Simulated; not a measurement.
# Cs2P3: one candidate structure

Aim: relax Cs2P3 from this start, tetradymite type (R-3m, No. 166), and see where it ends.

Computed with an electronic-structure code (DFT PBE, scalar-relativistic, plane waves, PAW, unless a step's input says otherwise).

### 1 The structure to begin with

The structure is trigonal, space group R-3m (No. 166). The conventional cell has a = 4.458 Å, b = 4.458 Å, c = 31.001 Å, α = 90.00°, β = 90.00°, γ = 120.00°. Around Cs (site symmetry 3m) lie 6 P at 3.13 to 3.30 Å. Around P (site symmetry -3m) lie 6 Cs at 3.30 Å. P (site symmetry 3m) is surrounded by 3 Cs at 3.13 Å.

Coordinates:

```
CELL_PARAMETERS angstrom
2.22921 1.28703 10.33351
-2.22921 1.28703 10.33351
0.00000 -2.57407 10.33351
ATOMIC_POSITIONS crystal
Cs 0.40000 0.40000 0.40000
Cs 0.60000 0.60000 0.60000
P 0.00000 0.00000 0.00000
P 0.20950 0.20950 0.20950
P 0.79050 0.79050 0.79050
```

### 2 A first look at the start

input.yaml reads:

```yaml
crystal:
  lattice:
    - [2.2292084428, 1.2870340945, 10.3335119109]
    - [-2.2292084428, 1.2870340945, 10.3335119109]
    - [0.0, -2.574068189, 10.3335119109]
  atoms:
    - { symbol: Cs, position: [0.4, 0.4, 0.4] }
    - { symbol: Cs, position: [0.6, 0.6, 0.6] }
    - { symbol: P, position: [0.0, 0.0, 0.0] }
    - { symbol: P, position: [0.2095, 0.2095, 0.2095] }
    - { symbol: P, position: [0.7905, 0.7905, 0.7905] }
basis:
  ecutwfc: 420
kpoints:
  mp_grid: { grid: [6, 6, 6] }
hamiltonian:
  xc: pbe
scf:
  occupations: { method: gaussian, width: 0.1 }
  lower_state_search: "off"
output:
  forces: true
  stress: true
  eigenvalues: true
```

Started as:

```
$ dft run input.yaml --threads 1 --pin off --max-ram 2560MiB --backend cpu --events-out ev --progress --plain --runs-dir out
```

What it wrote, shortened:

```text
Warning: RAYON_NUM_THREADS=1 ignored (pool sized by the plan → 1); use --threads N
[...]
Pseudopotentials: kind: paw
Pseudopotential: Cs, paw, valence charge 9, recommended cutoff 420 eV (normal), Cs.paw
Pseudopotential: P, paw, valence charge 5, recommended cutoff 420 eV (normal), P.paw
Functional definition: PBE
[...]
Crystal: 5 atoms, lattice volume = 177.885 Å³
Basis set: ecut = 420 eV, 3533 PW (Γ), FFT grids on a1−a3, a2−a3, a3, exchange–correlation on 60×60×144 points (8 copies of the dense FFT grid, shifted against one another)
Bands: 22, of which v1, the nominal top of the filled ones, is band 17 counted from 1 (16 counted from 0)
Symmetry: 12 space group operations
Space group: R-3m (ITA 166), of the structure as read, at distance tolerance 5.6e-5 Å
k-points: 32 of 216
[...]
SCF iter   1: F=—  HF=-13601.767780 eV  |F-HF|=—  |Δ(HF+E_count)|=         —  Δρ=2.87e-3  dr2=2.59e-2  ethr=1.77e-3  ⟨swp⟩=10.2  Hψ=4661  notcnv=0
[...]
SCF iter   8: F=-13601.761335 eV  HF=-13601.761335 eV  |F-HF|=9.34e-9  |Δ(HF+E_count)|=   1.34e-7  Δρ=2.85e-6  dr2=2.43e-8  ethr=3.03e-10  ⟨swp⟩=9.1  Hψ=3624  notcnv=0
[...]
SCF converged after 8 iterations
Free energy (F): -13601.761335 eV
[...]
E sigma→0 (E₀):  -13601.739887 eV
Entropy (-TS):   -0.042898 eV (-8.580 meV/atom)
Fermi energy:    4.084913 eV
[...]
--- Forces (eV/Å), atoms counted from 1 ---
  atom   1  Cs     0.00000000    -0.00000000    -0.26453060
  atom   2  Cs     0.00000000     0.00000000     0.26453060
  atom   3  P      0.00000000     0.00000000     0.00000000
  atom   4  P      0.00000000     0.00000000    -2.63177948
  atom   5  P      0.00000000    -0.00000000     2.63177948
[...]
--- Stress (GPa, compression-positive) ---
        2.662247       0.000000       0.000000
        0.000000       2.662247       0.000000
        0.000000       0.000000      -1.647356
  P = ⅓ Tr σ = 1.2257 GPa (12.257 kbar)
--- Band table (eV; the first three rows and the last of 32) ---
  k-point 0: bands = ["-16.8522", "-16.8270", "-5.8926", "-5.1839", "-4.8032", "-3.5169", "-3.5169", "-3.5111", "-3.5111", "-2.7877", "-2.2567", "2.6641", "3.1782", "3.8073", "3.8073", "3.8280", "3.8280", "4.7206", "4.7206", "4.8246", "8.4183", "9.1222"]
[...]
```

It took 9.4 s on 1 thread of Arm Neoverse V1, shared host; peak memory 0.42 GiB.

Read-out: pressure 1.2 GPa, largest force 2.63 eV/Å, gap on this mesh none (metal). With stress or forces this large, a rough relaxation on a coarse mesh goes ahead of the careful one.

### 3 A loose first relaxation

Edit input.yaml of step 2 so:

```diff
@@ -24 +24,6 @@
   eigenvalues: true
+relax:
+  adjacent_minimum: "off"
+  f_tol: 0.04
+  max_steps: 70
+  cell: { stress_tol: 0.4 }
```

Started as:

```
$ dft run input.yaml --threads 1 --pin off --max-ram 2560MiB --backend cpu --events-out ev --progress --plain --runs-dir out
```

What it wrote:

```text
Warning: RAYON_NUM_THREADS=1 ignored (pool sized by the plan → 1); use --threads N
basis.fft_grid_basis auto: the FFT boxes are laid along the combinations [[1, 0, -1], [0, 1, -1], [0, 0, 1]] of the cell's own vectors, 4.458, 4.458 and 10.649 Å long. The dense box has 30×30×72 points. Along the cell's own vectors, as sized, it would have 72×72×72, 5.76 times as many. Of the 12 symmetry operations that the crystal satisfies within crystal.symmetry.tolerance (time reversal apart; of a slab, those that keep its plane) the dense box along the cell's own vectors carries 12, and the one as laid loses 8 of those. basis.fft_grid_basis: typed keeps the cell's own vectors: state it where this run's energies or levels are differenced outside the engine with another run's, or held beside a run that keeps those vectors.
Engine: dft, aarch64-unknown-linux-gnu
[... 4 set-up lines as earlier in the session ...]
  parameter kappa = 0.804
  parameter beta = 0.06672455060314922
  exchange = pbe_x(kappa = kappa, mu = beta*pi^2/3)
  correlation = pbe_c(beta = beta)
Crystal: 5 atoms, lattice volume = 177.885 Å³
Basis set: ecut = 420 eV, 3533 PW (Γ), FFT grids on a1−a3, a2−a3, a3, exchange–correlation on 60×60×144 points (8 copies of the dense FFT grid, shifted against one another)
Bands: 22, of which v1, the nominal top of the filled ones, is band 17 counted from 1 (16 counted from 0)
[... 2 set-up lines as earlier in the session ...]
k-points: 32 of 216
Non-local potential: Cs, projectors of the file, l = 0: 3, l = 1: 2, l = 2: 2, l = 3: 2
Non-local potential: P, projectors of the file, l = 0: 2, l = 1: 2, l = 2: 2
PAW form: soft (Blöchl's): semilocal exchange-correlation on the pseudo side does not see the compensation charge
PAW one-centre angular grid: Cs, 194 points (default); XC on 64 Gauss nodes
PAW one-centre angular grid: P, 110 points (default); XC on 64 Gauss nodes
Initial density: superposition of atomic densities (neutral atoms: chi_scale 0, normalization atom), corrected by the library's trained network
Initial wavefunctions: pseudopotential atomic-orbital guess
Functional: x = pbe(κ = 0.804, μ = 0.2195149727645171), c = pbe(β = 0.06672455060314922)
SCF iter   1: F=—  HF=-13601.767780 eV  |F-HF|=—  |Δ(HF+E_count)|=         —  Δρ=2.87e-3  dr2=2.59e-2  ethr=1.77e-3  ⟨swp⟩=10.2  Hψ=4668  notcnv=0
preconditioner: auto → Kerker (q_TF=auto, 2.060 Å⁻¹)  [metal: Δε(μ)=0.007 eV  Ē_g=7.138 eV  σ=0.100 eV  W_gap=0.04  n_scr=30 (ndim 8)  ℏωp=15.0 eV  f_vac=0.004  D(μ)=8.66/eV (n_scr^D=74)]
SCF iter   2: F=—  HF=-13601.761800 eV  |F-HF|=—  |Δ(HF+E_count)|=   5.98e-3  Δρ=1.42e-3  dr2=8.44e-3  ethr=7.84e-5  ⟨swp⟩=2.2  Hψ=1351  notcnv=0  defer=1
SCF iter   3: F=—  HF=-13601.761324 eV  |F-HF|=—  |Δ(HF+E_count)|=   4.75e-4  Δρ=4.60e-4  dr2=1.72e-3  ethr=2.56e-5  ⟨swp⟩=2.1  Hψ=1048  notcnv=0  defer=1
SCF iter   4: F=—  HF=-13601.761265 eV  |F-HF|=—  |Δ(HF+E_count)|=   5.92e-5  Δρ=2.10e-4  dr2=3.91e-4  ethr=5.20e-6  ⟨swp⟩=2.1  Hψ=863  notcnv=0  defer=1
SCF iter   5: F=—  HF=-13601.761322 eV  |F-HF|=—  |Δ(HF+E_count)|=   5.62e-5  Δρ=7.37e-5  dr2=1.92e-5  ethr=1.19e-6  ⟨swp⟩=2.8  Hψ=1276  notcnv=0  defer=1
SCF iter   6: F=—  HF=-13601.761333 eV  |F-HF|=—  |Δ(HF+E_count)|=   1.18e-5  Δρ=2.84e-5  dr2=3.47e-6  ethr=5.82e-8  ⟨swp⟩=2.6  Hψ=1260  notcnv=0  defer=1
SCF iter   7: F=—  HF=-13601.761335 eV  |F-HF|=—  |Δ(HF+E_count)|=   1.79e-6  Δρ=9.68e-6  dr2=3.05e-7  ethr=1.05e-8  ⟨swp⟩=2.2  Hψ=1062  notcnv=0  defer=1
SCF iter   8: F=-13601.761335 eV  HF=-13601.761335 eV  |F-HF|=9.35e-9  |Δ(HF+E_count)|=   1.34e-7  Δρ=2.85e-6  dr2=2.43e-8  ethr=3.03e-10  ⟨swp⟩=9.2  Hψ=3598  notcnv=0
SCF 1 converged in 8 iterations: F = -13601.761335 eV  dr2 = 2.43e-8
relax step   1: F+E_penalty+E_count = -13601.76133528 eV  Δ(F+E_penalty+E_count) = +0.000e0 eV  max|allowed force component| = 2.632e0 eV/Å  Δτ_max = 0.0000 Å  P = +1.226 GPa  Ω = 177.885 Å³  (8 SCF iters, dr2 threshold 1.00e-7 eV, accepted)
Crystal: 5 atoms, lattice volume = 179.019 Å³
Basis set: ecut = 420 eV, 3515 PW (Γ), FFT grids on a1−a3, a2−a3, a3, exchange–correlation on 60×60×144 points (8 copies of the dense FFT grid, shifted against one another)
Initial density: handed on by an earlier stage of this run
Initial wavefunctions: those handed on with the density
SCF iter   1: F=—  HF=-13603.063804 eV  |F-HF|=—  |Δ(HF+E_count)|=         —  Δρ=1.37e-2  dr2=3.01e0  ethr=3.10e-3  ⟨swp⟩=9.3  Hψ=3703  notcnv=0
preconditioner: auto → Kerker (q_TF=auto, 2.058 Å⁻¹)  [metal: Δε(μ)=0.029 eV  Ē_g=7.289 eV  σ=0.100 eV  W_gap=0.16  n_scr=30 (ndim 8)  ℏωp=14.9 eV  f_vac=0.000  D(μ)=8.26/eV (n_scr^D=74)]
SCF iter   2: F=—  HF=-13602.959822 eV  |F-HF|=—  |Δ(HF+E_count)|=   1.04e-1  Δρ=6.87e-3  dr2=7.76e-1  ethr=3.10e-3  ⟨swp⟩=1.1  Hψ=966  notcnv=0
SCF iter   3: F=—  HF=-13602.928006 eV  |F-HF|=—  |Δ(HF+E_count)|=   3.18e-2  Δρ=1.42e-3  dr2=8.27e-3  ethr=2.35e-3  ⟨swp⟩=1.1  Hψ=681  notcnv=0
SCF iter   4: F=—  HF=-13602.927593 eV  |F-HF|=—  |Δ(HF+E_count)|=   4.14e-4  Δρ=5.02e-4  dr2=3.66e-3  ethr=2.51e-5  ⟨swp⟩=2.0  Hψ=944  notcnv=0  defer=11
SCF iter   5: F=—  HF=-13602.927587 eV  |F-HF|=—  |Δ(HF+E_count)|=   5.24e-6  Δρ=2.30e-4  dr2=7.63e-4  ethr=1.11e-5  ⟨swp⟩=1.4  Hψ=716  notcnv=0  defer=11
SCF iter   6: F=—  HF=-13602.927598 eV  |F-HF|=—  |Δ(HF+E_count)|=   1.04e-5  Δρ=7.78e-5  dr2=7.38e-5  ethr=2.31e-6  ⟨swp⟩=2.3  Hψ=1072  notcnv=0  defer=11
SCF iter   7: F=—  HF=-13602.927606 eV  |F-HF|=—  |Δ(HF+E_count)|=   8.09e-6  Δρ=1.99e-5  dr2=2.10e-6  ethr=2.24e-7  ⟨swp⟩=2.1  Hψ=866  notcnv=0  defer=27
SCF iter   8: F=-13602.927606 eV  HF=-13602.927606 eV  |F-HF|=5.07e-8  |Δ(HF+E_count)|=   3.69e-7  Δρ=4.78e-6  dr2=1.02e-7  ethr=1.52e-9  ⟨swp⟩=12.9  Hψ=4060  notcnv=0
SCF 2 converged in 8 iterations: F = -13602.927606 eV  dr2 = 1.02e-7
relax step   2: F+E_penalty+E_count = -13602.92760618 eV  Δ(F+E_penalty+E_count) = -1.166e0 eV  max|allowed force component| = 3.114e0 eV/Å  Δτ_max = 0.1950 Å  P = -0.138 GPa  Ω = 179.019 Å³  energy of the carried Pulay correction = -3.781e-5 eV  (8 SCF iters, dr2 threshold 5.00e-7 eV, accepted)
Crystal: 5 atoms, lattice volume = 178.892 Å³
SCF iter   1: F=—  HF=-13604.341350 eV  |F-HF|=—  |Δ(HF+E_count)|=         —  Δρ=1.20e-2  dr2=2.41e0  ethr=3.10e-3  ⟨swp⟩=10.1  Hψ=3733  notcnv=0
preconditioner: auto → Kerker (q_TF=auto, 2.058 Å⁻¹)  [metal: Δε(μ)=0.022 eV  Ē_g=7.442 eV  σ=0.100 eV  W_gap=0.13  n_scr=30 (ndim 8)  ℏωp=15.0 eV  f_vac=0.000  D(μ)=8.53/eV (n_scr^D=74)]
SCF iter   2: F=—  HF=-13604.214583 eV  |F-HF|=—  |Δ(HF+E_count)|=   1.27e-1  Δρ=5.78e-3  dr2=7.40e-1  ethr=3.10e-3  ⟨swp⟩=1.2  Hψ=965  notcnv=0
SCF iter   3: F=—  HF=-13604.175670 eV  |F-HF|=—  |Δ(HF+E_count)|=   3.89e-2  Δρ=3.70e-3  dr2=1.15e-1  ethr=2.24e-3  ⟨swp⟩=1.2  Hψ=688  notcnv=0
SCF iter   4: F=—  HF=-13604.173905 eV  |F-HF|=—  |Δ(HF+E_count)|=   1.77e-3  Δρ=1.96e-3  dr2=1.03e-1  ethr=3.47e-4  ⟨swp⟩=2.3  Hψ=1143  notcnv=0  defer=12
SCF iter   5: F=—  HF=-13604.171585 eV  |F-HF|=—  |Δ(HF+E_count)|=   2.32e-3  Δρ=1.44e-3  dr2=5.42e-2  ethr=3.13e-4  ⟨swp⟩=1.1  Hψ=694  notcnv=0  defer=12
SCF iter   6: F=—  HF=-13604.169497 eV  |F-HF|=—  |Δ(HF+E_count)|=   2.09e-3  Δρ=8.49e-4  dr2=1.57e-2  ethr=1.64e-4  ⟨swp⟩=1.6  Hψ=714  notcnv=0  defer=12
SCF iter   7: F=—  HF=-13604.168764 eV  |F-HF|=—  |Δ(HF+E_count)|=   7.32e-4  Δρ=5.01e-5  dr2=2.99e-5  ethr=4.76e-5  ⟨swp⟩=1.8  Hψ=734  notcnv=0  defer=12
SCF iter   8: F=—  HF=-13604.168736 eV  |F-HF|=—  |Δ(HF+E_count)|=   2.79e-5  Δρ=1.55e-5  dr2=7.02e-7  ethr=9.05e-8  ⟨swp⟩=2.2  Hψ=1240  notcnv=0  defer=12
SCF iter   9: F=-13604.168737 eV  HF=-13604.168737 eV  |F-HF|=7.23e-8  |Δ(HF+E_count)|=   6.22e-7  Δρ=4.53e-6  dr2=5.87e-8  ethr=1.52e-9  ⟨swp⟩=10.7  Hψ=3830  notcnv=0
SCF 3 converged in 9 iterations: F = -13604.168737 eV  dr2 = 5.87e-8
relax step   3: F+E_penalty+E_count = -13604.16873693 eV  Δ(F+E_penalty+E_count) = -1.241e0 eV  max|allowed force component| = 3.133e0 eV/Å  Δτ_max = 0.1953 Å  P = -1.107 GPa  Ω = 178.892 Å³  energy of the carried Pulay correction = -3.358e-5 eV  (9 SCF iters, dr2 threshold 5.00e-7 eV, accepted)
[... 12 lines left out ...]
relax step   4: F+E_penalty+E_count = -13605.30821550 eV  Δ(F+E_penalty+E_count) = -1.139e0 eV  max|allowed force component| = 2.672e0 eV/Å  Δτ_max = 0.1947 Å  P = -1.376 GPa  Ω = 178.331 Å³  energy of the carried Pulay correction = -1.489e-5 eV  (8 SCF iters, dr2 threshold 5.00e-7 eV, accepted)
[... 13 lines left out ...]
relax step   5: F+E_penalty+E_count = -13606.19634404 eV  Δ(F+E_penalty+E_count) = -8.881e-1 eV  max|allowed force component| = 1.525e0 eV/Å  Δτ_max = 0.1917 Å  P = -1.155 GPa  Ω = 176.841 Å³  energy of the carried Pulay correction = +3.505e-5 eV  (8 SCF iters, dr2 threshold 5.00e-7 eV, accepted)
[... 13 lines left out ...]
relax step   6: F+E_penalty+E_count = -13606.84694673 eV  Δ(F+E_penalty+E_count) = -6.506e-1 eV  max|allowed force component| = 7.952e-1 eV/Å  Δτ_max = 0.1956 Å  P = -0.948 GPa  Ω = 174.041 Å³  energy of the carried Pulay correction = +1.300e-4 eV  (9 SCF iters, dr2 threshold 5.00e-7 eV, accepted)
[... 14 lines left out ...]
relax step   7: F+E_penalty+E_count = -13607.32672564 eV  Δ(F+E_penalty+E_count) = -4.798e-1 eV  max|allowed force component| = 5.918e-1 eV/Å  Δτ_max = 0.1900 Å  P = -0.332 GPa  Ω = 169.787 Å³  energy of the carried Pulay correction = +2.772e-4 eV  (10 SCF iters, dr2 threshold 5.00e-7 eV, accepted)
[... 12 lines left out ...]
relax step   8: F+E_penalty+E_count = -13607.60135167 eV  Δ(F+E_penalty+E_count) = -2.746e-1 eV  max|allowed force component| = 2.294e-1 eV/Å  Δτ_max = 0.2000 Å  P = +0.163 GPa  Ω = 167.632 Å³  energy of the carried Pulay correction = +3.532e-4 eV  (8 SCF iters, dr2 threshold 5.00e-7 eV, accepted)
[... 12 lines left out ...]
relax step   9: F+E_penalty+E_count = -13607.63981286 eV  Δ(F+E_penalty+E_count) = -3.846e-2 eV  max|allowed force component| = 2.865e-2 eV/Å  Δτ_max = 0.0410 Å  P = +0.249 GPa  Ω = 166.716 Å³  energy of the carried Pulay correction = +3.857e-4 eV  (7 SCF iters, dr2 threshold 5.00e-7 eV, accepted)
Basis set: ecut = 420 eV, 3241 PW (Γ), FFT grids on a1−a3, a2−a3, a3, exchange–correlation on 60×60×160 points (8 copies of the dense FFT grid, shifted against one another)
Initial wavefunctions: pseudopotential atomic-orbital guess (no wavefunctions were taken with the density)
iter 1 solved again at ethr=1.11e-6 eV; its pass at ethr=3.10e-3 eV (dr2=3.67e-4 eV) is discarded
SCF iter   1: F=—  HF=-13607.641026 eV  |F-HF|=—  |Δ(HF+E_count)|=         —  Δρ=7.34e-5  dr2=1.01e-6  ethr=1.11e-6  ⟨swp⟩=3.5  Hψ=6462  notcnv=0
eigensolver tolerance schedule: the retry pair's looser diagonalisation over-reported the residual by 363.01 of it (diagonalisation noise at 0.15 of the residual, at the tolerance the schedule requests for it); recorded, not acted on — ethr = c·dr2/N_el stays at c = 1.0e-1
preconditioner: auto → Kerker (q_TF=auto, 2.083 Å⁻¹)  [metal: Δε(μ)=0.010 eV  Ē_g=8.698 eV  σ=0.100 eV  W_gap=0.06  n_scr=30 (ndim 8)  ℏωp=15.5 eV  f_vac=0.000  D(μ)=4.63/eV (n_scr^D=38)]
SCF iter   2: F=—  HF=-13607.641032 eV  |F-HF|=—  |Δ(HF+E_count)|=   6.06e-6  Δρ=3.95e-5  dr2=3.13e-7  ethr=3.06e-9  ⟨swp⟩=3.1  Hψ=1463  notcnv=0
SCF iter   3: F=—  HF=-13607.641036 eV  |F-HF|=—  |Δ(HF+E_count)|=   3.29e-6  Δρ=2.15e-6  dr2=2.92e-8  ethr=9.49e-10  ⟨swp⟩=2.1  Hψ=1226  notcnv=0
SCF iter   4: F=—  HF=-13607.641036 eV  |F-HF|=—  |Δ(HF+E_count)|=   4.12e-9  Δρ=1.20e-6  dr2=1.12e-8  ethr=8.84e-11  ⟨swp⟩=2.0  Hψ=873  notcnv=0
iter 5 did not close the SCF: its close was put off for the readings that it lacked (scf_convergence_deferred on its scf_iter line)
SCF iter   5: F=-13607.641036 eV  HF=-13607.641036 eV  |F-HF|=7.84e-10  |Δ(HF+E_count)|=  6.18e-11  Δρ=4.68e-7  dr2=1.32e-9  ethr=3.40e-11  ⟨swp⟩=3.0  Hψ=1261  notcnv=0
SCF iter   6: F=-13607.641036 eV  HF=-13607.641036 eV  |F-HF|=2.31e-10  |Δ(HF+E_count)|=  4.91e-11  Δρ=2.03e-7  dr2=2.65e-10  ethr=4.00e-12  ⟨swp⟩=6.0  Hψ=3631  notcnv=0
SCF 10 converged in 6 iterations: F = -13607.641036 eV  dr2 = 2.65e-10
relax step  10: F+E_penalty+E_count = -13607.64103561 eV  Δ(F+E_penalty+E_count) = -1.223e-3 eV  max|allowed force component| = 2.866e-2 eV/Å  Δτ_max = 0.0000 Å  P = +0.264 GPa  Ω = 166.716 Å³  stress off target by 3.22e-1 GPa  SCF on the basis re-selected at this cell (its energy is not comparable with the rows above)  (6 SCF iters)
basis re-selected at this cell: Δ(F+E_penalty+E_count) = -1.223e-3 eV, ΔP = +0.016 GPa vs the last step (what re-selecting the basis moved, of the pressure what is left beyond the Pulay correction that the steps carried, after the strain that the cell walked since its last selection, with what the two solves' SCF thresholds leave and, on support functions, any second-order correction that the steps lacked; it is no measure of the basis error at this ecutwfc). The dense FFT grid was sized anew with the basis: this SCF ran on 30×30×80 points, the steps before it on 30×30×72, so part of this shift can come from that change (see relax.cell in the input reference). This SCF's stress stands 3.22e-1 GPa from its target on what of the cell is left free (relax.cell.stress_tol is 4.00e-1 GPa) and its largest allowed force component is 2.87e-2 eV/Å (relax.f_tol is 4.00e-2 eV/Å): within both
SCF converged after 6 iterations
Free energy (F): -13607.641036 eV
Harris-Foulkes:  -13607.641036 eV  (|F-HF|=2.31e-10)
Internal energy: -13607.617869 eV  (E = F + TS)
E sigma→0 (E₀):  -13607.629452 eV
Entropy (-TS):   -0.023167 eV (-4.633 meV/atom)
Fermi energy:    5.467087 eV
--- Per-component energies (eV) ---
  E_band       = -86.996533
  E_kinetic    = 489.307053
  E_local      = -695.230677  (includes V_loc(G=0)·N_el)
  E_nonlocal   = 162.273393
  E_hartree    = 225.705744
  E_xc         = -529.733040
  E_vxc        = -430.834160  (∫ρ·V_xc dr)
  E_paw        = -11841.274115  (= ΣΔE_a)
  E_vpaw       = -63.923515  (= ΣTr[D̂ρ^β])
  E_aug_tail   = 0.000008  (compensation charges beyond the density's cutoff)
  E_ewald      = -1418.666235
  E_smearing   = -0.023167  (= −TS)
  E_closure    = -0.000000  (closes the sum)
  Σ components = -13607.641036   (vs F -13607.641036, Δ=0.00e0)
--- Forces (eV/Å), atoms counted from 1 ---
  atom   1  Cs    -0.00000000    -0.00000000    -0.02665926
  atom   2  Cs     0.00000000     0.00000000     0.02665926
  atom   3  P      0.00000000    -0.00000000     0.00000000
  atom   4  P     -0.00000000    -0.00000000    -0.02865886
  atom   5  P      0.00000000     0.00000000     0.02865886
  max |Σ_I F_I| component: 1.49e-16 eV/Å
--- Stress (GPa, compression-positive) ---
        0.235758       0.000000      -0.000000
        0.000000       0.235758       0.000000
       -0.000000       0.000000       0.321704
  P = ⅓ Tr σ = 0.2644 GPa (2.644 kbar)
--- Band table (eV; the first three rows and the last of 32) ---
  k-point 0: bands = ["-16.3853", "-16.3807", "-7.5179", "-3.9852", "-3.3428", "-2.7167", "-2.7167", "-2.7135", "-2.7135", "-2.1390", "0.9014", "1.9443", "1.9925", "1.9925", "4.9177", "6.3019", "6.3019", "6.6216", "6.6216", "7.0733", "7.9153", "8.5088"]
  k-point 1: bands = ["-16.3507", "-16.3468", "-7.2686", "-3.8972", "-3.2581", "-3.0601", "-3.0047", "-2.7897", "-2.7848", "-2.1523", "-0.9354", "1.6893", "2.2004", "3.5659", "4.9654", "5.5740", "6.1791", "6.7096", "6.9796", "7.4270", "7.7965", "8.8818"]
  k-point 2: bands = ["-16.2798", "-16.2775", "-6.5686", "-3.9326", "-3.6643", "-3.2347", "-3.1352", "-2.9278", "-2.9230", "-2.8922", "-2.2049", "1.2263", "2.7435", "4.0633", "4.5678", "4.9499", "5.5992", "5.9198", "8.2100", "8.5395", "8.8884", "9.3643"]
  k-point 31: bands = ["-16.3833", "-16.3827", "-7.5165", "-4.0935", "-3.0760", "-2.7168", "-2.7168", "-2.7135", "-2.7135", "-2.3338", "0.9015", "1.9925", "1.9925", "2.0580", "4.6837", "6.3201", "6.3201", "6.5993", "6.5993", "7.7768", "7.8209", "7.9647"]
--- Relaxed structure (9 steps of the walk, 9 accepted, 1 SCFs on fresh bases) ---
  F+E_penalty+E_count = -13607.64103561 eV   max|allowed force component| = 2.866e-2 eV/Å   (the final SCF, on the basis selected at the relaxed cell)
  cell:  # Å, volume = 166.7160 Å³
    - [2.069145386746102, 1.194621646030334, 11.240990405265295]
    - [-2.069145386746102, 1.194621646030334, 11.240990405265295]
    - [-1.8858518477844627e-34, -2.38924329206067, 11.240990405265295]
  atoms:
    - { symbol: Cs, position: [0.41218702409927777, 0.41218702409927777, 0.4121870240992777] }
    - { symbol: Cs, position: [0.5878129759007225, 0.5878129759007225, 0.5878129759007223] }
    - { symbol: P, position: [-1.7906513522830365e-19, -1.790651352283037e-19, -1.7906513522830346e-19] }
    - { symbol: P, position: [0.16688310008121968, 0.16688310008121968, 0.1668831000812197] }
    - { symbol: P, position: [0.8331168999187806, 0.8331168999187806, 0.8331168999187805] }
```

Run time: 1.9 min. Hardware: 1 thread of Arm Neoverse V1, shared host; peak memory 0.45 GiB.

Step by step:

```csv
step,E - E(step 1) (eV/cell),largest force component (eV/Å),pressure (GPa),volume (Å³)
1,0.0000,2.6318,1.23,177.89
2,-1.1663,3.1136,-0.14,179.02
3,-2.4074,3.1332,-1.11,178.89
4,-3.5469,2.6720,-1.38,178.33
5,-4.4350,1.5250,-1.16,176.84
6,-5.0856,0.7952,-0.95,174.04
7,-5.5654,0.5918,-0.33,169.79
8,-5.8400,0.2294,0.16,167.63
9,-5.8785,0.0286,0.25,166.72
10,-5.8797,0.0287,0.26,166.72
```

Step 1 is the start. Step 10 repeats the geometry before it on a plane-wave basis chosen anew for that cell, so its energy need not be comparable with the rows above.

Lengths and angles in the start's conventional setting:

|  | before | after | change |
| --- | --- | --- | --- |
| a (Å) | 4.458 | 4.138 | -7.2 % |
| b (Å) | 4.458 | 4.138 | -7.2 % |
| c (Å) | 31.001 | 33.723 | +8.8 % |
| volume (Å³/atom) | 35.58 | 33.34 | -6.3 % |
| shortest distance (Å) | 3.125 | 2.389 | -23.5 % |
| space group (0.01 Å) | R-3m | R-3m | same |

The run keeps the 12 symmetry operations of the start, so it could not have lowered the symmetry.

(Part 1 of 2 ends here.)
